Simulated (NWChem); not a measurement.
|  | SMILES | formula | geometry optimised at |
|---|---|---|---|
| A | C=C(F)Br | C2H2BrF | B3LYP/6-31G* (spherical d) |
| B | C=C(F)F | C2H2F2 | B3LYP/6-31G* (spherical d) |
| C | C=C(F)Cl | C2H2ClF | B3LYP/6-31G* (spherical d) |
| D | [SiH3][Se]C | CH6SeSi | B3LYP/6-31G* (spherical d) |

Rank by vertical ionisation energy (ΔSCF), lowest first, as NWChem gives it at PBE/def2-SVP.

D (8.60 eV), A (9.61 eV), C (9.84 eV), B (10.25 eV)
